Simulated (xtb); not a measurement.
# GFN2-xTB run of CH3Cl3GeS (Ge(SMe)Cl3)

Aim: a geometry optimisation of CH3Cl3GeS (Ge(SMe)Cl3). 

The calculation is run with xtb 6.7.1.

1 further run of the same task is left out (set aside as unsound or not needed).

## Step 1: The system as given

CH3Cl3GeS has 9 atoms, charge 0, and is taken as a singlet. As SMILES, `C[S][Ge]([Cl])([Cl])[Cl]`. All atoms were displaced at random from a relaxed shape. The run starts from this shape.

Bond lengths: Ge1–S2 2.237 Å, S2–C3 1.754 Å, Ge1–Cl7 2.059 Å, Ge1–Cl8 2.191 Å, Ge1–Cl9 2.193 Å, C3–H4 1.143 Å, C3–H5 1.011 Å, C3–H6 1.167 Å. Some angles: Ge1–S2–C3 101.7°, S2–Ge1–Cl7 112.5°, S2–Ge1–Cl8 109.1°, S2–Ge1–Cl9 108.4°, Cl7–Ge1–Cl8 111.8°, Cl7–Ge1–Cl9 108.3°, Cl8–Ge1–Cl9 106.5°, S2–C3–H4 111.3°, S2–C3–H5 110.3°, S2–C3–H6 117.2°.

## Step 2: A structure relaxation at GFN2-xTB

.CHRG reads:

```
0
```

.UHF reads:

```
0
```

xcontrol reads:

```
$opt
   engine=inertial
$end
```

struc.tmol reads:

```
$coord
     -0.593940920970      1.697711053103     -2.231237429868  ge
     -0.927024047696      1.453104903531      1.976540142791  s
      0.596548743022     -1.423133847194      2.606291373823  c
     -0.407972973045     -3.072997034821      1.638335858267  h
      0.652560225356     -1.744009343156      4.488798744652  h
      2.570783419941     -1.744273904813      1.676753990380  h
      3.100964981466      1.557247710259     -3.440964505809  cl
     -2.514091636202      5.122934140293     -3.543274278196  cl
     -2.632766436829     -1.506584152858     -3.891418522136  cl
$end
```

Started as:

```sh
$ xtb struc.tmol --opt normal -I xcontrol --gfn 2 -P 1 | tee struc.out
```

The program printed:

```text
* xtb version 6.7.1
   ID    Z sym.   atoms
    1   32 ge     1
    2   16 s      2
    3    6 c      3
    4    1 h      4-6
    5   17 cl     7-9

           -------------------------------------------------
          |                Calculation Setup                |
           -------------------------------------------------

          program call               : xtb struc.tmol --opt normal -I xcontrol --gfn 2 -P 1
          coordinate file            : struc.tmol
          omp threads                :                     1

           -------------------------------------------------
          |                 G F N 2 - x T B                 |
           -------------------------------------------------

      * Hamiltonian:
        H0-scaling (s, p, d)           1.850000    2.230000    2.230000
        zeta-weighting                 0.500000
      * Dispersion:
        s8                             2.700000
        a1                             0.520000
        a2                             5.000000
        s9                             5.000000
      * Repulsion:
        kExp                           1.500000    1.000000
        rExp                           1.000000
      * Coulomb:
        alpha                          2.000000
        third order                    shell-resolved
        anisotropic                    true
        a3                             3.000000
        a5                             4.000000
        cn-shift                       1.200000
        cn-exp                         4.000000
        max-rad                        5.000000

          ...................................................
          :                      SETUP                      :
          :.................................................:
          :  # basis functions                  57          :
          :  # atomic orbitals                  52          :
          :  # shells                           20          :
          :  # electrons                        38          :
          :  max. iterations                   250          :
          :  Hamiltonian                  GFN2-xTB          :
          :  restarted?                      false          :
          :  GBSA solvation                  false          :
          :  PC potential                    false          :
          :  electronic temp.          300.0000000     K    :
          :  accuracy                    1.0000000          :
          :  -> integral cutoff          0.2500000E+02      :
          :  -> integral neglect         0.1000000E-07      :
          :  -> SCF convergence          0.1000000E-05 Eh   :
          :  -> wf. convergence          0.1000000E-03 e    :
          :  Broyden damping             0.4000000          :
          :  net charge                          0          :
          :  unpaired electrons                  0          :
          ...................................................

 iter      E             dE          RMSdq      gap      omega  full diag
   1    -22.3040965 -0.223041E+02  0.850E+00    3.12       0.0  T
   2    -21.8132677  0.490829E+00  0.971E+00    4.64       1.0  T
   3    -22.7246459 -0.911378E+00  0.396E+00    3.28       1.0  T
[... 12 lines of this table left out ...]
  16    -22.7273339 -0.187260E-09  0.265E-04    3.10     125.9  T

   *** convergence criteria satisfied after 16 iterations ***

         #    Occupation            Energy/Eh            Energy/eV
      -------------------------------------------------------------
         1        2.0000           -1.0823379             -29.4519
       ...           ...                  ...                  ...
        13        2.0000           -0.4649085             -12.6508
        14        2.0000           -0.4629389             -12.5972
        15        2.0000           -0.4525511             -12.3145
[... 8 lines of this table left out ...]
        24                         -0.1145268              -3.1164
       ...                                ...                  ...
        52                          1.2362500              33.6401
      -------------------------------------------------------------
                  HL-Gap            0.1140599 Eh            3.1037 eV
             Fermi-level           -0.3381609 Eh           -9.2018 eV

 SCC (total)                   0 d,  0 h,  0 min,  0.016 sec
 SCC setup                      ...        0 min,  0.000 sec (  0.527%)
 Dispersion                     ...        0 min,  0.000 sec (  0.232%)
 classical contributions        ...        0 min,  0.000 sec (  0.085%)
 integral evaluation            ...        0 min,  0.002 sec ( 14.272%)
 iterations                     ...        0 min,  0.009 sec ( 53.485%)
 molecular gradient             ...        0 min,  0.005 sec ( 30.506%)
 printout                       ...        0 min,  0.000 sec (  0.835%)

[... 3 lines left out ...]
         :: total energy             -22.653562437426 Eh    ::
[... 47 lines left out ...]
 * total energy  :   -22.6556437 Eh     change    :  -0.2081289E-02 Eh
[... 17 lines left out ...]
   gradient norm :     0.1071330 Eh/a0  converged?    E=F G=F D=F
[... 32 lines left out ...]
 * total energy  :   -22.6637427 Eh     change    :  -0.2575238E-02 Eh
[... 17 lines left out ...]
   gradient norm :     0.0461536 Eh/a0  converged?    E=F G=F D=F
[... 32 lines left out ...]
 * total energy  :   -22.6672680 Eh     change    :  -0.3046451E-03 Eh
[... 17 lines left out ...]
   gradient norm :     0.0385011 Eh/a0  converged?    E=F G=F D=T
[... 34 lines left out ...]
 * total energy  :   -22.6674550 Eh     change    :  -0.9141237E-04 Eh
[... 18 lines left out ...]
   gradient norm :     0.0348055 Eh/a0  converged?    E=F G=F D=F
[... 35 lines left out ...]
 * total energy  :   -22.6678543 Eh     change    :  -0.1487209E-03 Eh
[... 19 lines left out ...]
   gradient norm :     0.0279408 Eh/a0  converged?    E=F G=F D=F
[... 34 lines left out ...]
 * total energy  :   -22.6684235 Eh     change    :  -0.2028990E-03 Eh
[... 17 lines left out ...]
   gradient norm :     0.0184253 Eh/a0  converged?    E=F G=F D=F
[... 32 lines left out ...]
 * total energy  :   -22.6689625 Eh     change    :  -0.1570818E-03 Eh
[... 17 lines left out ...]
   gradient norm :     0.0177144 Eh/a0  converged?    E=F G=F D=F
[... 33 lines left out ...]
 * total energy  :   -22.6693222 Eh     change    :  -0.1143420E-03 Eh
[... 17 lines left out ...]
   gradient norm :     0.0165599 Eh/a0  converged?    E=F G=F D=F
[... 32 lines left out ...]
 * total energy  :   -22.6696756 Eh     change    :  -0.1087133E-03 Eh
[... 17 lines left out ...]
   gradient norm :     0.0075560 Eh/a0  converged?    E=F G=F D=F
[... 32 lines left out ...]
 * total energy  :   -22.6698331 Eh     change    :  -0.1682765E-04 Eh
[... 16 lines left out ...]
   gradient norm :     0.0095479 Eh/a0  converged?    E=T G=F D=T
[... 31 lines left out ...]
 * total energy  :   -22.6698470 Eh     change    :  -0.6759961E-05 Eh
[... 17 lines left out ...]
   gradient norm :     0.0085074 Eh/a0  converged?    E=F G=F D=T
[... 32 lines left out ...]
 * total energy  :   -22.6698760 Eh     change    :  -0.1069381E-04 Eh
[... 17 lines left out ...]
   gradient norm :     0.0067229 Eh/a0  converged?    E=F G=F D=F
[... 33 lines left out ...]
 * total energy  :   -22.6699161 Eh     change    :  -0.1424109E-04 Eh
[... 18 lines left out ...]
   gradient norm :     0.0048443 Eh/a0  converged?    E=F G=F D=F
[... 33 lines left out ...]
 * total energy  :   -22.6699579 Eh     change    :  -0.1366143E-04 Eh
[... 17 lines left out ...]
   gradient norm :     0.0049022 Eh/a0  converged?    E=F G=F D=F
[... 34 lines left out ...]
 * total energy  :   -22.6700000 Eh     change    :  -0.1151797E-04 Eh
[... 18 lines left out ...]
   gradient norm :     0.0040153 Eh/a0  converged?    E=F G=F D=F
[... 34 lines left out ...]
 * total energy  :   -22.6700330 Eh     change    :  -0.1015300E-04 Eh
[... 18 lines left out ...]
   gradient norm :     0.0030269 Eh/a0  converged?    E=F G=F D=F
[... 34 lines left out ...]
 * total energy  :   -22.6700603 Eh     change    :  -0.9518662E-05 Eh
[... 18 lines left out ...]
   gradient norm :     0.0035189 Eh/a0  converged?    E=F G=F D=F
[... 34 lines left out ...]
 * total energy  :   -22.6700999 Eh     change    :  -0.1500650E-04 Eh
[... 18 lines left out ...]
   gradient norm :     0.0018339 Eh/a0  converged?    E=F G=F D=F
[... 34 lines left out ...]
 * total energy  :   -22.6701361 Eh     change    :  -0.9760610E-05 Eh
[... 17 lines left out ...]
   gradient norm :     0.0019084 Eh/a0  converged?    E=F G=F D=F
[... 34 lines left out ...]
 * total energy  :   -22.6701570 Eh     change    :  -0.4122897E-05 Eh
[... 17 lines left out ...]
   gradient norm :     0.0018849 Eh/a0  converged?    E=T G=F D=F
[... 20 lines left out ...]
   *** GEOMETRY OPTIMIZATION CONVERGED AFTER 60 CYCLES ***
[... 50 lines left out ...]
          |                Final Singlepoint                |
[... 30 lines left out ...]
   *** convergence criteria satisfied after 3 iterations ***
[... 16 lines left out ...]
 SCC (total)                   0 d,  0 h,  0 min,  0.009 sec
 SCC setup                      ...        0 min,  0.000 sec (  0.937%)
 Dispersion                     ...        0 min,  0.000 sec (  0.340%)
 classical contributions        ...        0 min,  0.000 sec (  0.133%)
 integral evaluation            ...        0 min,  0.002 sec ( 25.661%)
 iterations                     ...        0 min,  0.002 sec ( 26.011%)
 molecular gradient             ...        0 min,  0.004 sec ( 45.467%)
 printout                       ...        0 min,  0.000 sec (  1.346%)

         :::::::::::::::::::::::::::::::::::::::::::::::::::::
         ::                     SUMMARY                     ::
         :::::::::::::::::::::::::::::::::::::::::::::::::::::
         :: total energy             -22.670163053454 Eh    ::
         :: gradient norm              0.000945353582 Eh/a0 ::
         :: HOMO-LUMO gap              3.142968966708 eV    ::
         ::.................................................::
         :: SCC energy               -22.739505320536 Eh    ::
         :: -> isotropic ES           -0.005095323681 Eh    ::
         :: -> anisotropic ES         -0.000151689622 Eh    ::
         :: -> anisotropic XC          0.006632382448 Eh    ::
         :: -> dispersion             -0.010479617060 Eh    ::
         :: repulsion energy           0.069342267082 Eh    ::
         :: add. restraining           0.000000000000 Eh    ::
         :: total charge              -0.000000000000 e     ::
         :::::::::::::::::::::::::::::::::::::::::::::::::::::

           -------------------------------------------------
          |                Property Printout                |
           -------------------------------------------------

    * Orbital Energies and Occupations

         #    Occupation            Energy/Eh            Energy/eV
      -------------------------------------------------------------
         1        2.0000           -1.0732843             -29.2056
       ...           ...                  ...                  ...
         7        2.0000           -0.5245848             -14.2747
         8        2.0000           -0.5226944             -14.2232
         9        2.0000           -0.5039490             -13.7131
[... 20 lines of this table left out ...]
        30                         -0.0049417              -0.1345
       ...                                ...                  ...
        52                          1.2456639              33.8962
      -------------------------------------------------------------
                  HL-Gap            0.1155020 Eh            3.1430 eV
             Fermi-level           -0.3397405 Eh           -9.2448 eV

     #   Z          covCN         q      C6AA      α(0)
     1  32 ge       3.329     0.354   177.590    24.586
     2  16 s        1.852    -0.146   147.190    20.420
     3   6 c        3.745    -0.064    21.796     6.660
[... 5 lines of this table left out ...]
     9  17 cl       0.815    -0.131   103.144    15.536

 Mol. C6AA /au·bohr⁶  :       4178.891902
 Mol. C8AA /au·bohr⁸  :     200584.599290
 Mol. α(0) /au        :        104.906436

Wiberg/Mayer (AO) data.
largest (>0.10) Wiberg bond orders for each atom

 ---------------------------------------------------------------------------
     #   Z sym  total        # sym  WBO       # sym  WBO       # sym  WBO
 ---------------------------------------------------------------------------
     1  32 ge   4.110 --     8 cl   1.104     9 cl   1.057     7 cl   1.054
                             2 s    0.847
     2  16 s    2.228 --     3 c    0.991     1 ge   0.847     9 cl   0.129
                             7 cl   0.129     8 cl   0.110
     3   6 c    3.968 --     2 s    0.991     4 h    0.980     6 h    0.979
                             5 h    0.975
     4   1 h    0.995 --     3 c    0.980
     5   1 h    0.990 --     3 c    0.975
     6   1 h    0.995 --     3 c    0.979
     7  17 cl   1.361 --     1 ge   1.054     2 s    0.129
     8  17 cl   1.395 --     1 ge   1.104     2 s    0.110
     9  17 cl   1.364 --     1 ge   1.057     2 s    0.129
 ---------------------------------------------------------------------------

Topologies differ in total number of bonds
Writing topology from bond orders to xtbtopo.mol

molecular dipole:
                 x           y           z       tot (Debye)
 q only:        0.216      -0.544       0.727
   full:        0.275      -0.612       0.350       1.924
molecular quadrupole (traceless):
                xx          xy          yy          xz          yz          zz
 q only:       -0.321      -0.467       0.533       0.695      -1.321      -0.213
  q+dip:        0.302       0.454       0.050       1.456      -2.700      -0.353
   full:       -0.728      -0.231       0.095       1.489      -3.072       0.633

           -------------------------------------------------
          |                Geometry Summary                 |
           -------------------------------------------------

      molecular mass/u    :      226.0857085
   center of mass at/Å    :       -0.3236720       0.7697291      -1.0494812
  moments of inertia/u·Å² :        0.4332363E+03   0.5766380E+03   0.5880248E+03
rotational constants/cm⁻¹ :        0.3891094E-01   0.2923434E-01   0.2866823E-01

 * 7 selected distances

     #   Z          #   Z                                           value/Å
     1  32 ge       2  16 s                                       2.2559738 (max)
     3   6 c        4   1 h                                       1.0854328
     3   6 c        5   1 h                                       1.0850306 (min)
     3   6 c        6   1 h                                       1.0852316
     1  32 ge       7  17 cl                                      2.1512121
     1  32 ge       8  17 cl                                      2.1257619
     1  32 ge       9  17 cl                                      2.1488079

 * 3 distinct bonds (by element types)

   Z      Z             #   av. dist./Å        max./Å        min./Å
   1 H    6 C           3     1.0852317     1.0854328     1.0850306
  16 S   32 Ge          1     2.2559738     2.2559738     2.2559738
  17 Cl  32 Ge          3     2.1419273     2.1512121     2.1257619

optimized geometry written to: xtbopt.tmol

           -------------------------------------------------
          | TOTAL ENERGY              -22.670163053454 Eh   |
          | GRADIENT NORM               0.000945353582 Eh/α |
          | HOMO-LUMO GAP               3.142968966708 eV   |
           -------------------------------------------------

------------------------------------------------------------------------
------------------------------------------------------------------------
 total:
 * wall-time:     0 d,  0 h,  0 min,  0.664 sec
 *  cpu-time:     0 d,  0 h,  0 min,  0.656 sec
 * ratio c/w:     0.987 speedup
 SCF:
 * wall-time:     0 d,  0 h,  0 min,  0.016 sec
 *  cpu-time:     0 d,  0 h,  0 min,  0.016 sec
 * ratio c/w:     0.984 speedup
 ANC optimizer:
 * wall-time:     0 d,  0 h,  0 min,  0.636 sec
 *  cpu-time:     0 d,  0 h,  0 min,  0.628 sec
 * ratio c/w:     0.987 speedup
```

Standard error:

```text
normal termination of xtb
```

Run time: 0.69 s. Hardware: 1 thread of Intel Xeon at 2.70GHz, shared host.

The path in brief:

```
step  energy from the first frame kept (eV)
   0                                 0.0000
   3                                -0.2069
   6                                -0.3647
   9                                -0.3755
  12                                -0.3849
  15                                -0.3989
  18                                -0.4148
  21                                -0.4257
  24                                -0.4355
  27                                -0.4423
  30                                -0.4429
  33                                -0.4436
  36                                -0.4446
  39                                -0.4458
  42                                -0.4470
  45                                -0.4479
  48                                -0.4487
  51                                -0.4496
  54                                -0.4507
  57                                -0.4515
  60                                -0.4517
```

After the run. Bond lengths: Ge1–S2 2.256 Å, S2–C3 1.827 Å, Ge1–Cl7 2.151 Å, Ge1–Cl8 2.126 Å, Ge1–Cl9 2.149 Å, C3–H4 1.085 Å, C3–H5 1.085 Å, C3–H6 1.085 Å. Some angles: Ge1–S2–C3 99.7°, S2–Ge1–Cl7 110.6°, S2–Ge1–Cl8 111.1°, S2–Ge1–Cl9 111.3°, Cl7–Ge1–Cl8 108.8°, Cl7–Ge1–Cl9 106.1°, Cl8–Ge1–Cl9 108.8°, S2–C3–H4 110.1°, S2–C3–H5 105.7°, S2–C3–H6 109.7°.

## Step 3: What came out

At GFN2-xTB:

| quantity | value |
| --- | --- |
| total energy at the end | -22.67016 Eh |
| dipole moment | 1.92 D |
| HOMO energy | -10.82 eV |
| LUMO energy | -7.67 eV |
| HOMO–LUMO gap | 3.14 eV |
| dispersion energy | -27.51 kJ/mol |
| mean polarisability (D4 model) | 104.9 bohr³ |

**Reading.** At the final geometry: Bond lengths: Ge1–S2 2.256 Å, S2–C3 1.827 Å, Ge1–Cl7 2.151 Å, Ge1–Cl8 2.126 Å, Ge1–Cl9 2.149 Å, C3–H4 1.085 Å, C3–H5 1.085 Å, C3–H6 1.085 Å. Some angles: Ge1–S2–C3 99.7°, S2–Ge1–Cl7 110.6°, S2–Ge1–Cl8 111.1°, S2–Ge1–Cl9 111.3°, Cl7–Ge1–Cl8 108.8°, Cl7–Ge1–Cl9 106.1°, Cl8–Ge1–Cl9 108.8°, S2–C3–H4 110.1°, S2–C3–H5 105.7°, S2–C3–H6 109.7°. The optimisation took 60 steps and changed the energy by -0.452 eV. Mulliken charges run from -0.15 on S2 to +0.35 on Ge1.
